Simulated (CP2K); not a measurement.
# BLYP-D3(BJ)/DZVP-MOLOPT-SR-GTH (core potential) run of CH4FGeN (SMILES [H]/N=[C](/F)[GeH3])

What is the vertical ionisation energy of CH4FGeN at BLYP-D3(BJ)/DZVP-MOLOPT-SR-GTH (core potential)? 

Program for the calculation: CP2K 2026.2.

2 further runs of the same task are left out: 2 set aside as unsound or not needed.

### 1 The structure to begin with

CH4FGeN has 8 atoms, charge 0, and is taken as a singlet. SMILES: `[H]/N=[C](/F)[GeH3]`. Geometry: relaxed at PBE0-D4/def2-TZVP.

Bond lengths: N1–C2 1.246 Å, C2–F3 1.346 Å, C2–Ge4 1.978 Å, N1–H5 1.016 Å, Ge4–H6 1.532 Å, Ge4–H7 1.534 Å, Ge4–H8 1.532 Å. Angles: N1–C2–F3 117.4°, N1–C2–Ge4 131.1°, F3–C2–Ge4 111.5°, C2–N1–H5 111.2°, C2–Ge4–H6 108.9°, C2–Ge4–H7 106.6°, C2–Ge4–H8 108.9°, H6–Ge4–H7 111.0°, H6–Ge4–H8 110.4°, H7–Ge4–H8 111.0°.

### 2 The energy at BLYP-D3(BJ)/DZVP-MOLOPT-SR-GTH (core potential)

File qs.inp:

```
&FORCE_EVAL
  METHOD QS
  &DFT
    BASIS_SET_FILE_NAME BASIS_MOLOPT
    POTENTIAL_FILE_NAME GTH_POTENTIALS
    &QS
      METHOD GPW
      EPS_DEFAULT 1.0E-10
    &END QS
    ! real-space grids
    &MGRID
      CUTOFF 400
      REL_CUTOFF 50
      NGRIDS 4
    &END MGRID
    &POISSON
      PERIODIC NONE
      POISSON_SOLVER MULTIPOLE
    &END POISSON
    ! self-consistent field
    &SCF
      SCF_GUESS ATOMIC
      EPS_SCF 1.0E-06
      MAX_SCF 80
      ADDED_MOS 10
      &DIAGONALIZATION
        ALGORITHM STANDARD
      &END DIAGONALIZATION
      &MIXING
        METHOD BROYDEN_MIXING
        ALPHA 0.3
        NBUFFER 8
      &END MIXING
    &END SCF
    ! functional
    &XC
      &XC_FUNCTIONAL BLYP
      &END XC_FUNCTIONAL
      &VDW_POTENTIAL
        POTENTIAL_TYPE PAIR_POTENTIAL
        &PAIR_POTENTIAL
          TYPE DFTD3(BJ)
          PARAMETER_FILE_NAME dftd3.dat
          REFERENCE_FUNCTIONAL BLYP
          R_CUTOFF 15
        &END PAIR_POTENTIAL
      &END VDW_POTENTIAL
    &END XC
    &PRINT
      &MOMENTS
        PERIODIC F
        REFERENCE COM
        MAX_MOMENT 1
      &END MOMENTS
      &MO ON
        ENERGIES T
        OCCUPATION_NUMBERS T
        NDIGITS 6
        &EACH
          QS_SCF 0
        &END EACH
        ADD_LAST NUMERIC
      &END MO
      &HIRSHFELD OFF
      &END HIRSHFELD
    &END PRINT
  &END DFT
  &SUBSYS
    &CELL
      ABC 10.7 9.5 10.3
      PERIODIC NONE
    &END CELL
    &COORD
      N      7.181050     5.208650     4.727250
      C      6.193250     5.013650     5.461350
      F      6.422550     4.859250     6.778150
      Ge     4.265250     4.882550     5.040250
      H      6.902350     5.311750     3.755850
      H      3.518950     5.993250     5.786050
      H      4.135450     5.057950     3.521850
      H      3.754450     3.506750     5.479450
    &END COORD
    &KIND N
      BASIS_SET DZVP-MOLOPT-SR-GTH-q5
      POTENTIAL GTH-BLYP-q5
    &END KIND
    &KIND C
      BASIS_SET DZVP-MOLOPT-SR-GTH-q4
      POTENTIAL GTH-BLYP-q4
    &END KIND
    &KIND F
      BASIS_SET DZVP-MOLOPT-SR-GTH-q7
      POTENTIAL GTH-BLYP-q7
    &END KIND
    &KIND Ge
      BASIS_SET DZVP-MOLOPT-SR-GTH-q4
      POTENTIAL GTH-BLYP-q4
    &END KIND
    &KIND H
      BASIS_SET DZVP-MOLOPT-SR-GTH-q1
      POTENTIAL GTH-BLYP-q1
    &END KIND
  &END SUBSYS
&END FORCE_EVAL
&GLOBAL
  PROJECT_NAME qs
  RUN_TYPE ENERGY
  PRINT_LEVEL MEDIUM
&END GLOBAL
```

Run with:

```console
$ OMP_NUM_THREADS=1 cp2k.psmp -i qs.inp > qs.out 2>&1
```

What it wrote:

```text
CP2K| version string:                                       CP2K version 2026.2
[...]
 GLOBAL| Method name                                                        CP2K
[...]
 GLOBAL| Run type                                                         ENERGY
[...]
 DFT| Spin restricted Kohn-Sham (RKS) calculation                            RKS
 DFT| Multiplicity                                                             1
[...]
 DFT| Charge                                                                   0
[...]
 FUNCTIONAL| BECKE88:
 FUNCTIONAL| LYP:
[...]
 QS| Method:                                                                 GPW
[...]
 QS| Density cutoff [a.u.]:                                                200.0
[...]
 QS| Relative density cutoff [a.u.]:                                        25.0
[...]
                             - Atoms:                                          8
[...]
                             - Spherical basis functions:                     72
[...]
 Number of electrons:                                                         24
[...]
     1 NoMix/Diag. 0.30E+00    0.8     1.00781356       -45.4545477947 -4.55E+01
[...]
    42 Broy./Diag. 0.30E+00    1.0     0.00000056       -46.0513584837  5.79E-06
  *** SCF run converged in    42 steps ***
[...]
  Overlap energy of the core charge distribution:               0.00000291894087
  Self energy of the core charge distribution:               -116.92273834443959
  Core Hamiltonian energy:                                     33.66009430467422
  Hartree energy:                                              48.62625528746003
  Exchange-correlation energy:                                -11.40369629107602
  Dispersion energy:                                           -0.01127635923993
  Total energy:                                               -46.05135848368042
[...]
                     Mulliken Population Analysis
 #  Atom  Element  Kind  Atomic population                           Net charge
       1     N        1          5.314839                             -0.314839
       2     C        2          3.852086                              0.147914
       3     F        3          7.158168                             -0.158168
       4     Ge       4          3.951021                              0.048979
       5     H        5          0.897860                              0.102140
       6     H        5          0.939758                              0.060242
       7     H        5          0.946403                              0.053597
       8     H        5          0.939865                              0.060135
 # Total charge                             24.000000                 -0.000000
[...]
  Dipole moment [Debye]
    X= -0.2707169E+01 Y= -0.5197901E-01 Z= -0.1594063E+01  Total=      3.1420540
 ENERGY| Total FORCE_EVAL ( QS ) energy [hartree]            -46.051358483680424
[...]
```

Run time: 44 s. Hardware: 1 thread of Arm Neoverse V2, shared host; peak memory 1.5 GiB.

### 3 The doublet cation

File gas.inp:

```
&GLOBAL
   PROJECT_NAME gas
   RUN_TYPE ENERGY
   PRINT_LEVEL MEDIUM
&END GLOBAL

&FORCE_EVAL
   METHOD Quickstep
   &DFT
      BASIS_SET_FILE_NAME BASIS_MOLOPT
      POTENTIAL_FILE_NAME GTH_POTENTIALS
      CHARGE 1
      MULTIPLICITY 2
      UKS T
      &QS
         METHOD GPW
         EPS_DEFAULT 1.0E-10
      &END QS
      &MGRID
         CUTOFF 400
         REL_CUTOFF 50
         NGRIDS 4
      &END MGRID
      &POISSON
         PERIODIC NONE
         POISSON_SOLVER MULTIPOLE
      &END POISSON
      &SCF
         SCF_GUESS ATOMIC
         EPS_SCF 1.0E-06
         MAX_SCF 40
         &OT
            MINIMIZER CG
            PRECONDITIONER FULL_ALL
         &END OT
         &OUTER_SCF
            EPS_SCF 1.0E-06
            MAX_SCF 10
         &END OUTER_SCF
      &END SCF
      &XC
         &XC_FUNCTIONAL BLYP
         &END XC_FUNCTIONAL
         &VDW_POTENTIAL
            POTENTIAL_TYPE PAIR_POTENTIAL
            &PAIR_POTENTIAL
               TYPE DFTD3(BJ)
               PARAMETER_FILE_NAME dftd3.dat
               REFERENCE_FUNCTIONAL BLYP
               R_CUTOFF 15
            &END PAIR_POTENTIAL
         &END VDW_POTENTIAL
      &END XC
      &PRINT
         &MOMENTS
            PERIODIC F
            REFERENCE COM
            MAX_MOMENT 1
         &END MOMENTS
         &MO_CUBES
            NLUMO 1
            NHOMO -1
            WRITE_CUBE F
         &END MO_CUBES
         &HIRSHFELD OFF
         &END HIRSHFELD
      &END PRINT
   &END DFT
   &SUBSYS
      &CELL
         ABC 10.7 9.5 10.3
         PERIODIC NONE
      &END CELL
      &COORD
         N      1.895900     0.222300    -0.348500
         C      0.908100     0.027300     0.385600
         F      1.137400    -0.127100     1.702400
         Ge    -1.019900    -0.103800    -0.035500
         H      1.617200     0.325400    -1.319900
         H     -1.766200     1.006900     0.710300
         H     -1.149700     0.071600    -1.553900
         H     -1.530700    -1.479600     0.403700
      &END COORD
      &TOPOLOGY
         &CENTER_COORDINATES
         &END CENTER_COORDINATES
      &END TOPOLOGY
      &KIND N
         BASIS_SET DZVP-MOLOPT-SR-GTH-q5
         POTENTIAL GTH-BLYP-q5
      &END KIND
      &KIND C
         BASIS_SET DZVP-MOLOPT-SR-GTH-q4
         POTENTIAL GTH-BLYP-q4
      &END KIND
      &KIND F
         BASIS_SET DZVP-MOLOPT-SR-GTH-q7
         POTENTIAL GTH-BLYP-q7
      &END KIND
      &KIND Ge
         BASIS_SET DZVP-MOLOPT-SR-GTH-q4
         POTENTIAL GTH-BLYP-q4
      &END KIND
      &KIND H
         BASIS_SET DZVP-MOLOPT-SR-GTH-q1
         POTENTIAL GTH-BLYP-q1
      &END KIND
   &END SUBSYS
&END FORCE_EVAL
```

Run with:

```console
$ OMP_NUM_THREADS=1 cp2k.psmp -i gas.inp -o gas.out
```

What it wrote:

```text
CP2K| version string:                                       CP2K version 2026.2
[...]
 GLOBAL| Method name                                                        CP2K
[...]
 GLOBAL| Run type                                                         ENERGY
[...]
 DFT| Spin unrestricted (spin-polarized) Kohn-Sham calculation               UKS
 DFT| Multiplicity                                                             2
[...]
 DFT| Charge                                                                   1
[...]
 FUNCTIONAL| BECKE88:
 FUNCTIONAL| LYP:
[...]
 QS| Method:                                                                 GPW
[...]
 QS| Density cutoff [a.u.]:                                                200.0
[...]
 QS| Relative density cutoff [a.u.]:                                        25.0
[...]
                             - Atoms:                                          8
[...]
                             - Spherical basis functions:                     72
[...]
 Number of electrons:                                                         12
[...]
     1 OT CG       0.15E+00    1.5     0.11377311       -43.7566895917 -4.38E+01
[...]
     3 OT CG       0.24E+00    1.6     0.00000065       -45.6874021027 -2.46E-10
  *** SCF run converged in     3 steps ***
[...]
  Overlap energy of the core charge distribution:               0.00000291894087
  Self energy of the core charge distribution:               -116.92273834443959
  Core Hamiltonian energy:                                     33.23152553302348
  Hartree energy:                                              49.06830906791954
  Exchange-correlation energy:                                -11.05322491887065
  Dispersion energy:                                           -0.01127635923993
  Total energy:                                               -45.68740210266630
[...]
                     Mulliken Population Analysis
 #  Atom  Element  Kind  Atomic population (alpha,beta) Net charge  Spin moment
       1     N        1         2.789232     2.145575     0.065193     0.643657
       2     C        2         1.956886     1.884181     0.158933     0.072705
       3     F        3         3.550849     3.482566    -0.033415     0.068283
       4     Ge       4         1.881900     1.754885     0.363214     0.127015
       5     H        5         0.425726     0.409646     0.164628     0.016079
       6     H        5         0.469065     0.430619     0.100315     0.038446
       7     H        5         0.456780     0.462633     0.080587    -0.005853
       8     H        5         0.469561     0.429894     0.100545     0.039667
 # Total charge and spin       12.000000    11.000000     1.000000     1.000000
[...]
  Dipole moment [Debye]
    X=  0.8175813E+00 Y=  0.3891115E+00 Z= -0.2326395E+01  Total=      2.4963899
[...]
 HOMO - LUMO gap [eV] :    0.762855
 ENERGY| Total FORCE_EVAL ( QS ) energy [hartree]            -45.687402102666297
[...]
```

Wall time 1.8 min (1 thread of Arm Neoverse V2, shared host); peak memory 1.1 GiB.

### 4 What came out

Level: BLYP-D3(BJ)/DZVP-MOLOPT-SR-GTH (core potential).

| quantity | value |
| --- | --- |
| singlet CH4FGeN: total energy | -46.05136 Eh |
| singlet CH4FGeN: dipole moment | 3.14 D |
| singlet CH4FGeN: HOMO energy | -6.44 eV |
| singlet CH4FGeN: LUMO energy | -1.14 eV |
| singlet CH4FGeN: HOMO–LUMO gap | 5.30 eV |
| singlet CH4FGeN: dispersion energy | -29.61 kJ/mol |
| doublet cation: total energy | -45.68740 Eh |
| doublet cation: HOMO energy (highest over α and β) | -14.02 eV |
| doublet cation: LUMO energy (lowest over α and β) | -13.26 eV |
| doublet cation: dispersion energy | -29.61 kJ/mol |
| doublet cation: ⟨S²⟩ | 0.755 |
| vertical ionisation energy (to the doublet cation) | 9.904 eV |

What this shows: Removing an electron at fixed nuclei costs 9.90 eV (228 kcal/mol). The negative HOMO energy of the first species, 6.44 eV, lies 3.46 eV below that difference.
